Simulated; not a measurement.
# Cs2S3: one candidate structure, part 2 of 2

Where does Cs2S3 go from the start given, tetradymite type (R-3m, No. 166)?

DFT PBE, scalar-relativistic, plane waves, PAW. Earlier steps stand in the parts before.

### Step 4. Relaxing cell and atoms

Contents of input.yaml:

```yaml
crystal:
  lattice:
    - [2.1635753771, 1.2491408264, 10.4375891899]
    - [-2.1635753771, 1.2491408264, 10.4375891899]
    - [0.0, -2.4982816527, 10.4375891899]
  atoms:
    - { symbol: Cs, position: [0.4054435799, 0.4054435799, 0.4054435799] }
    - { symbol: Cs, position: [0.5945564201, 0.5945564201, 0.5945564201] }
    - { symbol: S, position: [0.0, 0.0, 0.0] }
    - { symbol: S, position: [0.1725652878, 0.1725652878, 0.1725652878] }
    - { symbol: S, position: [0.8274347122, 0.8274347122, 0.8274347122] }
basis:
  ecutwfc: 420
kpoints:
  mp_grid: { grid: [12, 12, 12] }
hamiltonian:
  xc: pbe
scf:
  occupations: { method: gaussian, width: 0.1 }
output:
  forces: true
  stress: true
  eigenvalues: true
relax:
  adjacent_minimum: "off"
  f_tol: 0.01
  max_steps: 80
  cell: { stress_tol: 0.05 }
```

Command:

```bash
$ dft run input.yaml --threads 1 --pin off --max-ram 2560MiB --backend cpu --events-out ev --progress --plain --runs-dir out
```

The program printed:

```text
Warning: RAYON_NUM_THREADS=1 ignored (pool sized by the plan → 1); use --threads N
basis.fft_grid_basis auto: the FFT boxes are laid along the combinations [[1, 0, -1], [0, 1, -1], [0, 0, 1]] of the cell's own vectors, 4.327, 4.327 and 10.732 Å long. The dense box has 30×30×72 points. Along the cell's own vectors, as sized, it would have 72×72×72, 5.76 times as many. Of the 12 symmetry operations that the crystal satisfies within crystal.symmetry.tolerance (time reversal apart; of a slab, those that keep its plane) the dense box along the cell's own vectors carries 12, and the one as laid loses 8 of those. basis.fft_grid_basis: typed keeps the cell's own vectors: state it where this run's energies or levels are differenced outside the engine with another run's, or held beside a run that keeps those vectors.
Engine: dft, x86_64-unknown-linux-gnu
Pseudopotentials: kind: paw
Pseudopotential: Cs, paw, valence charge 9, recommended cutoff 420 eV (normal), Cs.paw
Pseudopotential: S, paw, valence charge 6, recommended cutoff 420 eV (normal), S.paw
Functional definition: PBE
  parameter kappa = 0.804
  parameter beta = 0.06672455060314922
  exchange = pbe_x(kappa = kappa, mu = beta*pi^2/3)
  correlation = pbe_c(beta = beta)
Crystal: 5 atoms, lattice volume = 169.252 Å³
Basis set: ecut = 420 eV, 3287 PW (Γ), FFT grids on a1−a3, a2−a3, a3, exchange–correlation on 60×60×144 points (8 copies of the dense FFT grid, shifted against one another)
Bands: 23, of which v1, the nominal top of the filled ones, is band 18 counted from 1 (17 counted from 0)
Symmetry: 12 space group operations
Space group: R-3m (ITA 166), of the structure as read, at distance tolerance 5.5e-5 Å
k-points: 189 of 1728
Non-local potential: Cs, projectors of the file, l = 0: 3, l = 1: 2, l = 2: 2, l = 3: 2
Non-local potential: S, projectors of the file, l = 0: 2, l = 1: 2, l = 2: 2
PAW form: soft (Blöchl's): semilocal exchange-correlation on the pseudo side does not see the compensation charge
PAW one-centre angular grid: Cs, 194 points (default); XC on 64 Gauss nodes
PAW one-centre angular grid: S, 110 points (default); XC on 64 Gauss nodes
Initial density: superposition of atomic densities (neutral atoms: chi_scale 0, normalization atom), corrected by the library's trained network
Initial wavefunctions: pseudopotential atomic-orbital guess
Functional: x = pbe(κ = 0.804, μ = 0.2195149727645171), c = pbe(β = 0.06672455060314922)
SCF iter   1: F=—  HF=-14049.542625 eV  |F-HF|=—  |Δ(HF+E_count)|=         —  Δρ=1.76e-2  dr2=4.71e0  ethr=1.77e-3  ⟨swp⟩=8.0  Hψ=22951  notcnv=0
preconditioner: auto → Kerker (q_TF=auto, 2.108 Å⁻¹)  [metal: Δε(μ)=0.007 eV  Ē_g=9.140 eV  σ=0.100 eV  W_gap=0.04  n_scr=30 (ndim 8)  ℏωp=16.1 eV  f_vac=0.009  D(μ)=1.10/eV (n_scr^D=2)]
SCF iter   2: F=—  HF=-14049.355424 eV  |F-HF|=—  |Δ(HF+E_count)|=   1.87e-1  Δρ=6.45e-3  dr2=2.06e-1  ethr=1.77e-3  ⟨swp⟩=1.1  Hψ=5882  notcnv=0
SCF iter   3: F=—  HF=-14049.349412 eV  |F-HF|=—  |Δ(HF+E_count)|=   6.01e-3  Δρ=1.92e-3  dr2=1.13e-1  ethr=5.71e-4  ⟨swp⟩=1.0  Hψ=4262  notcnv=0  defer=6
SCF iter   4: F=—  HF=-14049.366761 eV  |F-HF|=—  |Δ(HF+E_count)|=   1.73e-2  Δρ=8.96e-3  dr2=1.01e0  ethr=3.14e-4  ⟨swp⟩=1.0  Hψ=4261  notcnv=0  defer=6  recentre
SCF iter   5: F=—  HF=-14049.350878 eV  |F-HF|=—  |Δ(HF+E_count)|=   1.59e-2  Δρ=3.93e-3  dr2=2.66e-1  ethr=3.14e-4  ⟨swp⟩=1.0  Hψ=5838  notcnv=0  defer=3
SCF iter   6: F=—  HF=-14049.345272 eV  |F-HF|=—  |Δ(HF+E_count)|=   5.61e-3  Δρ=3.73e-4  dr2=2.20e-3  ethr=3.14e-4  ⟨swp⟩=1.0  Hψ=4340  notcnv=0  defer=3
SCF iter   7: F=—  HF=-14049.345271 eV  |F-HF|=—  |Δ(HF+E_count)|=   4.41e-7  Δρ=1.60e-4  dr2=3.79e-4  ethr=6.12e-6  ⟨swp⟩=1.1  Hψ=4330  notcnv=0  defer=3
SCF iter   8: F=—  HF=-14049.345277 eV  |F-HF|=—  |Δ(HF+E_count)|=   5.71e-6  Δρ=1.31e-4  dr2=2.42e-4  ethr=1.05e-6  ⟨swp⟩=1.4  Hψ=4408  notcnv=0  defer=3
SCF iter   9: F=—  HF=-14049.345275 eV  |F-HF|=—  |Δ(HF+E_count)|=   1.85e-6  Δρ=2.18e-5  dr2=5.89e-6  ethr=6.74e-7  ⟨swp⟩=1.0  Hψ=4317  notcnv=0  defer=3
SCF iter  10: F=—  HF=-14049.345256 eV  |F-HF|=—  |Δ(HF+E_count)|=   1.97e-5  Δρ=2.83e-6  dr2=5.89e-8  ethr=2.78e-10  ⟨swp⟩=6.0  Hψ=20394  notcnv=0
SCF iter  11: F=-14049.345256 eV  HF=-14049.345256 eV  |F-HF|=8.95e-10  |Δ(HF+E_count)|=   1.48e-8  Δρ=4.93e-7  dr2=2.01e-9  ethr=1.64e-10  ⟨swp⟩=2.0  Hψ=14135  notcnv=0
SCF 1 converged in 11 iterations: F = -14049.345256 eV  dr2 = 2.01e-9
relax step   1: F+E_penalty+E_count = -14049.34525553 eV  Δ(F+E_penalty+E_count) = +0.000e0 eV  max|allowed force component| = 4.955e-3 eV/Å  Δτ_max = 0.0000 Å  P = +0.268 GPa  Ω = 169.252 Å³  (11 SCF iters, dr2 threshold 1.00e-7 eV, accepted)
Crystal: 5 atoms, lattice volume = 170.401 Å³
Basis set: ecut = 420 eV, 3323 PW (Γ), FFT grids on a1−a3, a2−a3, a3, exchange–correlation on 60×60×144 points (8 copies of the dense FFT grid, shifted against one another)
Initial density: handed on by an earlier stage of this run
Initial wavefunctions: those handed on with the density
iter 1 solved again at ethr=7.03e-4 eV; its pass at ethr=3.10e-3 eV (dr2=2.53e-1 eV) is discarded
SCF iter   1: F=—  HF=-14049.352167 eV  |F-HF|=—  |Δ(HF+E_count)|=         —  Δρ=4.00e-3  dr2=2.53e-1  ethr=7.03e-4  ⟨swp⟩=1.0  Hψ=20059  notcnv=0
preconditioner: auto → Kerker (q_TF=auto, 2.106 Å⁻¹)  [metal: Δε(μ)=0.004 eV  Ē_g=9.076 eV  σ=0.100 eV  W_gap=0.02  n_scr=30 (ndim 8)  ℏωp=16.1 eV  f_vac=0.009  D(μ)=9.27/eV (n_scr^D=94)]
SCF iter   2: F=—  HF=-14049.347439 eV  |F-HF|=—  |Δ(HF+E_count)|=   4.73e-3  Δρ=1.21e-3  dr2=2.58e-2  ethr=7.03e-4  ⟨swp⟩=1.0  Hψ=4347  notcnv=0
SCF iter   3: F=—  HF=-14049.346851 eV  |F-HF|=—  |Δ(HF+E_count)|=   5.88e-4  Δρ=4.69e-4  dr2=1.60e-3  ethr=7.16e-5  ⟨swp⟩=1.0  Hψ=4347  notcnv=0
SCF iter   4: F=—  HF=-14049.346760 eV  |F-HF|=—  |Δ(HF+E_count)|=   9.09e-5  Δρ=1.01e-4  dr2=1.92e-5  ethr=4.44e-6  ⟨swp⟩=2.0  Hψ=4725  notcnv=0
SCF iter   5: F=—  HF=-14049.346752 eV  |F-HF|=—  |Δ(HF+E_count)|=   8.15e-6  Δρ=4.97e-5  dr2=7.25e-6  ethr=5.35e-8  ⟨swp⟩=2.3  Hψ=6464  notcnv=0
SCF iter   6: F=—  HF=-14049.346753 eV  |F-HF|=—  |Δ(HF+E_count)|=   1.76e-6  Δρ=1.79e-5  dr2=8.82e-7  ethr=2.01e-8  ⟨swp⟩=2.8  Hψ=7595  notcnv=0
SCF iter   7: F=-14049.346754 eV  HF=-14049.346753 eV  |F-HF|=2.10e-8  |Δ(HF+E_count)|=   1.41e-7  Δρ=5.79e-6  dr2=7.18e-8  ethr=6.44e-10  ⟨swp⟩=6.7  Hψ=20218  notcnv=0
SCF 2 converged in 7 iterations: F = -14049.346754 eV  dr2 = 7.18e-8
relax step   2: F+E_penalty+E_count = -14049.34675351 eV  Δ(F+E_penalty+E_count) = -1.498e-3 eV  max|allowed force component| = 3.894e-3 eV/Å  Δτ_max = 0.0020 Å  P = +0.121 GPa  Ω = 170.401 Å³  energy of the carried Pulay correction = -8.183e-6 eV  (7 SCF iters, dr2 threshold 2.32e-7 eV, accepted)
Crystal: 5 atoms, lattice volume = 171.436 Å³
Basis set: ecut = 420 eV, 3347 PW (Γ), FFT grids on a1−a3, a2−a3, a3, exchange–correlation on 60×60×144 points (8 copies of the dense FFT grid, shifted against one another)
iter 1 solved again at ethr=9.02e-5 eV; its pass at ethr=3.10e-3 eV (dr2=3.25e-2 eV) is discarded
SCF iter   1: F=—  HF=-14049.347971 eV  |F-HF|=—  |Δ(HF+E_count)|=         —  Δρ=1.41e-3  dr2=3.25e-2  ethr=9.02e-5  ⟨swp⟩=1.0  Hψ=20173  notcnv=0
preconditioner: auto → Kerker (q_TF=auto, 2.103 Å⁻¹)  [metal: Δε(μ)=0.001 eV  Ē_g=9.047 eV  σ=0.100 eV  W_gap=0.01  n_scr=30 (ndim 8)  ℏωp=16.0 eV  f_vac=0.009  D(μ)=9.03/eV (n_scr^D=76)]
SCF iter   2: F=—  HF=-14049.347354 eV  |F-HF|=—  |Δ(HF+E_count)|=   6.18e-4  Δρ=4.48e-4  dr2=3.54e-3  ethr=9.02e-5  ⟨swp⟩=1.0  Hψ=4347  notcnv=0
SCF iter   3: F=—  HF=-14049.347231 eV  |F-HF|=—  |Δ(HF+E_count)|=   1.23e-4  Δρ=1.73e-4  dr2=2.21e-4  ethr=9.85e-6  ⟨swp⟩=2.0  Hψ=4725  notcnv=0
SCF iter   4: F=—  HF=-14049.347220 eV  |F-HF|=—  |Δ(HF+E_count)|=   1.11e-5  Δρ=3.89e-5  dr2=7.29e-6  ethr=6.14e-7  ⟨swp⟩=1.0  Hψ=4347  notcnv=0
SCF iter   5: F=—  HF=-14049.347210 eV  |F-HF|=—  |Δ(HF+E_count)|=   9.57e-6  Δρ=2.40e-5  dr2=2.42e-6  ethr=2.02e-8  ⟨swp⟩=2.1  Hψ=5851  notcnv=0
SCF iter   6: F=—  HF=-14049.347211 eV  |F-HF|=—  |Δ(HF+E_count)|=   2.91e-7  Δρ=6.47e-6  dr2=2.18e-7  ethr=6.71e-9  ⟨swp⟩=3.0  Hψ=7502  notcnv=0
SCF iter   7: F=-14049.347211 eV  HF=-14049.347211 eV  |F-HF|=4.65e-9  |Δ(HF+E_count)|=   3.18e-8  Δρ=2.44e-6  dr2=1.80e-8  ethr=1.49e-10  ⟨swp⟩=6.1  Hψ=19830  notcnv=0
SCF 3 converged in 7 iterations: F = -14049.347211 eV  dr2 = 1.80e-8
relax step   3: F+E_penalty+E_count = -14049.34721055 eV  Δ(F+E_penalty+E_count) = -4.570e-4 eV  max|allowed force component| = 2.998e-3 eV/Å  Δτ_max = 0.0034 Å  P = +0.005 GPa  Ω = 171.436 Å³  energy of the carried Pulay correction = -1.556e-5 eV  (7 SCF iters, dr2 threshold 5.35e-8 eV, accepted)
Initial wavefunctions: pseudopotential atomic-orbital guess (no wavefunctions were taken with the density)
iter 1 solved again at ethr=9.18e-7 eV; its pass at ethr=3.10e-3 eV (dr2=3.31e-4 eV) is discarded
SCF iter   1: F=—  HF=-14049.347233 eV  |F-HF|=—  |Δ(HF+E_count)|=         —  Δρ=3.87e-6  dr2=3.78e-8  ethr=9.18e-7  ⟨swp⟩=3.3  Hψ=34398  notcnv=0
eigensolver tolerance schedule: the retry pair's looser diagonalisation over-reported the residual by 8748.38 of it (diagonalisation noise at an unbounded share of the residual, at the tolerance the schedule requests for it); recorded, not acted on — ethr = c·dr2/N_el stays at c = 1.0e-1
preconditioner: auto → Kerker (q_TF=auto, 2.103 Å⁻¹)  [metal: Δε(μ)=0.001 eV  Ē_g=9.040 eV  σ=0.100 eV  W_gap=0.01  n_scr=30 (ndim 8)  ℏωp=16.0 eV  f_vac=0.009  D(μ)=8.78/eV (n_scr^D=76)]
SCF iter   2: F=—  HF=-14049.347225 eV  |F-HF|=—  |Δ(HF+E_count)|=   8.04e-6  Δρ=2.21e-6  dr2=1.01e-8  ethr=1.05e-10  ⟨swp⟩=2.9  Hψ=10357  notcnv=0
SCF iter   3: F=—  HF=-14049.347225 eV  |F-HF|=—  |Δ(HF+E_count)|=   7.42e-8  Δρ=9.80e-7  dr2=4.53e-9  ethr=2.80e-11  ⟨swp⟩=1.8  Hψ=6451  notcnv=0
SCF iter   4: F=—  HF=-14049.347225 eV  |F-HF|=—  |Δ(HF+E_count)|=   6.98e-9  Δρ=4.62e-7  dr2=1.16e-9  ethr=1.26e-11  ⟨swp⟩=2.2  Hψ=7179  notcnv=0
SCF iter   5: F=—  HF=-14049.347225 eV  |F-HF|=—  |Δ(HF+E_count)|=   1.23e-9  Δρ=1.28e-7  dr2=1.40e-10  ethr=3.22e-12  ⟨swp⟩=2.7  Hψ=7617  notcnv=0
SCF iter   6: F=-14049.347225 eV  HF=-14049.347225 eV  |F-HF|=1.27e-11  |Δ(HF+E_count)|=  1.64e-11  Δρ=5.64e-8  dr2=1.74e-11  ethr=1.00e-12  ⟨swp⟩=5.0  Hψ=18355  notcnv=0
SCF 4 converged in 6 iterations: F = -14049.347225 eV  dr2 = 1.74e-11
relax step   4: F+E_penalty+E_count = -14049.34722507 eV  Δ(F+E_penalty+E_count) = -1.452e-5 eV  max|allowed force component| = 2.971e-3 eV/Å  Δτ_max = 0.0000 Å  P = +0.005 GPa  Ω = 171.436 Å³  stress off target by 1.94e-2 GPa  SCF on the basis re-selected at this cell (its energy is not comparable with the rows above)  (6 SCF iters)
basis re-selected at this cell: Δ(F+E_penalty+E_count) = -1.452e-5 eV, ΔP = -0.000 GPa vs the last step (what re-selecting the basis moved, of the pressure what is left beyond the Pulay correction that the steps carried, after the strain that the cell walked since its last selection, with what the two solves' SCF thresholds leave and, on support functions, any second-order correction that the steps lacked; it is no measure of the basis error at this ecutwfc). This SCF's stress stands 1.94e-2 GPa from its target on what of the cell is left free (relax.cell.stress_tol is 5.00e-2 GPa) and its largest allowed force component is 2.97e-3 eV/Å (relax.f_tol is 1.00e-2 eV/Å): within both
SCF converged after 6 iterations
Free energy (F): -14049.347225 eV
Harris-Foulkes:  -14049.347225 eV  (|F-HF|=1.27e-11)
Internal energy: -14049.303316 eV  (E = F + TS)
E sigma→0 (E₀):  -14049.325270 eV
Entropy (-TS):   -0.043909 eV (-8.782 meV/atom)
Fermi energy:    4.463643 eV
--- Per-component energies (eV) ---
  E_band       = -113.496116
  E_kinetic    = 599.483178
  E_local      = -855.689512  (includes V_loc(G=0)·N_el)
  E_nonlocal   = 147.265125
  E_hartree    = 281.878320
  E_xc         = -637.821724
  E_vxc        = -512.269715  (∫ρ·V_xc dr)
  E_paw        = -11933.875291  (= ΣΔE_a)
  E_vpaw       = -56.041782  (= ΣTr[D̂ρ^β])
  E_aug_tail   = 0.000002  (compensation charges beyond the density's cutoff)
  E_ewald      = -1650.543414
  E_smearing   = -0.043909  (= −TS)
  E_closure    = -0.000000  (closes the sum)
  Σ components = -14049.347225   (vs F -14049.347225, Δ=0.00e0)
--- Forces (eV/Å), atoms counted from 1 ---
  atom   1  Cs    -0.00000000     0.00000000     0.00182171
  atom   2  Cs     0.00000000    -0.00000000    -0.00182171
  atom   3  S      0.00000000    -0.00000000    -0.00000000
  atom   4  S     -0.00000000     0.00000000     0.00297104
  atom   5  S      0.00000000    -0.00000000    -0.00297104
  max |Σ_I F_I| component: 4.34e-19 eV/Å
--- Stress (GPa, compression-positive) ---
       -0.002122       0.000000      -0.000000
        0.000000      -0.002122       0.000000
       -0.000000       0.000000       0.019402
  P = ⅓ Tr σ = 0.0051 GPa (0.051 kbar)
--- Band table (eV; the first three rows and the last of 189) ---
  k-point 0: bands = ["-16.4284", "-16.4145", "-10.1234", "-5.9633", "-5.3768", "-3.3055", "-2.9434", "-2.9434", "-2.9394", "-2.9394", "-2.8014", "0.0749", "0.0749", "0.9336", "3.9217", "4.1601", "4.1702", "4.1702", "4.5962", "4.5962", "7.3340", "8.7915", "9.3429"]
  k-point 1: bands = ["-16.4226", "-16.4093", "-10.0769", "-5.9524", "-5.5162", "-3.2982", "-3.0163", "-3.0041", "-2.9608", "-2.9500", "-2.7931", "0.0160", "0.1498", "1.0358", "3.9246", "3.9569", "4.3032", "4.3160", "4.5061", "4.5885", "7.4746", "8.8163", "9.5106"]
  k-point 2: bands = ["-16.4068", "-16.3951", "-9.9394", "-5.9303", "-5.8818", "-3.2742", "-3.1826", "-3.1495", "-3.0024", "-2.9842", "-2.8194", "-0.1315", "0.3223", "1.3013", "3.6586", "3.9882", "4.2473", "4.4727", "4.5177", "4.7121", "7.8314", "8.8634", "9.8123"]
  k-point 188: bands = ["-16.4261", "-16.4168", "-10.1229", "-5.9771", "-5.3661", "-3.1845", "-2.9434", "-2.9434", "-2.9394", "-2.9394", "-2.9369", "0.0748", "0.0748", "0.9884", "3.7515", "4.1873", "4.1873", "4.2296", "4.5748", "4.5748", "7.9029", "8.2050", "9.8430"]
--- Relaxed structure (3 steps of the walk, 3 accepted, 1 SCFs on fresh bases) ---
  F+E_penalty+E_count = -14049.34722507 eV   max|allowed force component| = 2.971e-3 eV/Å   (the final SCF, on the basis selected at the relaxed cell)
  cell:  # Å, volume = 171.4355 Å³
    - [2.176258990108358, 1.25646371378209, 10.449344155649815]
    - [-2.176258990108358, 1.25646371378209, 10.449344155649815]
    - [-6.056817302189206e-35, -2.5129274275141236, 10.449344155655835]
  atoms:
    - { symbol: Cs, position: [0.40539839269003414, 0.40539839269003414, 0.4053983926900341] }
    - { symbol: Cs, position: [0.5946016073099658, 0.5946016073099658, 0.5946016073099658] }
    - { symbol: S, position: [4.154990784716529e-21, 4.154990784716499e-21, 4.1549907849259756e-21] }
    - { symbol: S, position: [0.17246265490352927, 0.17246265490352927, 0.17246265490352927] }
    - { symbol: S, position: [0.8275373450964706, 0.8275373450964706, 0.8275373450964706] }
```

Wall time 6.3 min (1 thread of Intel Xeon Platinum 8259CL at 2.50GHz (Skylake/Cascade Lake), shared host); peak memory 0.9 GiB.

The steps of the relaxation:

```
step  E - E(step 1) (eV/cell)  largest force component (eV/Å)  pressure (GPa)  volume (Å³)
   1                   0.0000                          0.0050            0.27       169.25
   2                  -0.0015                          0.0039            0.12       170.40
   3                  -0.0020                          0.0030            0.01       171.44
   4                  -0.0020                          0.0030            0.01       171.44
```

Step 1 is the start. Step 4 repeats the geometry before it on a plane-wave basis chosen anew for that cell, so its energy need not be comparable with the rows above.

Lengths and angles in the start's conventional setting:

|  | before | after | change |
| --- | --- | --- | --- |
| a (Å) | 4.327 | 4.353 | +0.6 % |
| b (Å) | 4.327 | 4.353 | +0.6 % |
| c (Å) | 31.313 | 31.348 | +0.1 % |
| volume (Å³/atom) | 33.85 | 34.29 | +1.3 % |
| shortest distance (Å) | 2.525 | 2.539 | +0.5 % |
| space group (0.01 Å) | R-3m | R-3m | same |

The run keeps the 12 symmetry operations of the start, so it could not have lowered the symmetry.

### Step 5. Results

What follows sums up all 2 parts. Changes of volume or cell count from the first structure of part 1.

Formation energies count from the elements, computed with the same settings in runs not shown here.

```
                          quantity                                                                        value
               cell (conventional)  a = 4.353 Å, b = 4.353 Å, c = 31.348 Å, α = 90.00°, β = 90.00°, γ = 120.00°
                       space group                                                               R-3m (No. 166)
                            volume                                                                34.29 Å³/atom
                   gap on the mesh                                                                 none (metal)
formation energy from the elements                                                               -0.324 eV/atom
```

**Reading.** The space group stayed R-3m, and from the first guess the volume went from 34.49 to 34.29 Å³/atom. With -0.32 eV/atom it lies under the elements, which doesn't yet make it stable against other compounds of them. The final runs have no spin polarisation, so no magnetic state was tried and one may lie lower.
